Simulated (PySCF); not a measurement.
# CsSi (quartet): changing the method, part 2 of 2

PySCF 2.14.0; each run moves one setting of the base script, with the edits that it forces. Earlier steps stand in the parts before.

## Step 5: Tpss

Variant 3 changes functional: wb97x → tpss.

input.py reads:

```python
from pyscf import gto, dft

mol = gto.M(
    atom='Cs 0 0 0; Si 0 0 3.32',
    basis='lanl2dz',
    ecp={'Cs': 'lanl2dz', 'Si': 'lanl2dz'},
    charge=0,
    spin=3,
    verbose=4,
)
mf = dft.UKS(mol, xc='tpss')
mf.kernel()
mf.dip_moment()
print('orbital energies (hartree):', [e[max(0, n-3):n+3].round(4) for e, n in zip(mf.mo_energy, mol.nelec)])
```

Started as:

```sh
> OMP_NUM_THREADS=1 python input.py
```

Output:

```text
[... 37 set-up lines left out, the same as in an earlier log ...]
XC functionals = tpss
    J. Tao, J. P. Perdew, V. N. Staroverov, and G. E. Scuseria.,  Phys. Rev. Lett. 91, 146401 (2003)
    J. P. Perdew, J. Tao, V. N. Staroverov, and G. E. Scuseria.,  J. Chem. Phys. 120, 6898 (2004)
    J. Tao, J. P. Perdew, V. N. Staroverov, and G. E. Scuseria.,  Phys. Rev. Lett. 91, 146401 (2003)
    J. P. Perdew, J. Tao, V. N. Staroverov, and G. E. Scuseria.,  J. Chem. Phys. 120, 6898 (2004)
[... 11 set-up lines left out, the same as in an earlier log ...]
init E= -22.8249007422778
[... the frontier-level lines of each cycle are left out ...]

cycle= 1 E= -23.5459090268404  delta_E= -0.721  |g|= 0.234  |ddm|= 1.92
cycle= 2 E= -23.6247564525637  delta_E= -0.0788  |g|= 0.196  |ddm|= 1.16
cycle= 3 E= -23.6846617274483  delta_E= -0.0599  |g|= 0.0442  |ddm|= 0.439
cycle= 4 E= -23.6888508680032  delta_E= -0.00419  |g|= 0.0148  |ddm|= 0.25
cycle= 5 E= -23.6896019132321  delta_E= -0.000751  |g|= 0.00305  |ddm|= 0.083
cycle= 6 E= -23.689619505006  delta_E= -1.76e-05  |g|= 0.00134  |ddm|= 0.00827
cycle= 7 E= -23.6896242976335  delta_E= -4.79e-06  |g|= 0.000266  |ddm|= 0.00603
cycle= 8 E= -23.6896244634069  delta_E= -1.66e-07  |g|= 3.79e-05  |ddm|= 0.000843
cycle= 9 E= -23.6896244673405  delta_E= -3.93e-09  |g|= 1.03e-06  |ddm|= 0.000159
cycle= 10 E= -23.6896244673447  delta_E= -4.26e-12  |g|= 1.06e-07  |ddm|= 8.27e-06
Extra cycle  E= -23.6896244673447  delta_E= 4.26e-14  |g|= 2.14e-07  |ddm|= 1.46e-06
converged SCF energy = -23.6896244673447  <S^2> = 3.7507896  2S+1 = 4.0003948
Dipole moment(X, Y, Z, Debye): -0.00000,  0.00000, -10.68342
orbital energies (hartree): [array([-0.1056, -0.0992, -0.0992, -0.0642, -0.0173, -0.0173]), array([-0.5174, -0.5155, -0.2548, -0.0613, -0.0113, -0.0113])]
```

Run time: 3.5 s. Hardware: 1 thread of Arm Neoverse N1, shared host.

Result: E(SCF) = -23.689624 Eh, 10 cycles, ⟨S²⟩ = 3.751, μ = 10.68 D.

## Step 6: Side by side

What follows sums up all 2 parts.

| run | E(SCF) (hartree) | from base (eV) | cycles | gap, α spin (eV) | SCF dipole (D) | after the SCF |
| --- | --- | --- | --- | --- | --- | --- |
| base | -23.666504 | 0 | 10 | 4.76 | 13.15 | n/a |
| geometry optimisation | -23.666504 | 0.0000 | 10 | 4.76 | n/a | bond 3.492 Å, -0.039 eV |
| blyp | -23.609652 | not comparable | 9 | 0.71 | 8.96 | n/a |
| tpss | -23.689624 | not comparable | 10 | 0.95 | 10.68 | n/a |

SCF columns refer to the geometry typed in the script.

Wall time on 1 thread of Arm Neoverse N1, shared host, start-up included: base 2.3 s; geometry optimisation 9.4 s; blyp 1.9 s; tpss 3.5 s.

What this shows: Total energies of different functionals can't be compared with each other; differences within one functional can. The dearest run is “geometry optimisation”, at 9.4 s against 2.3 s.
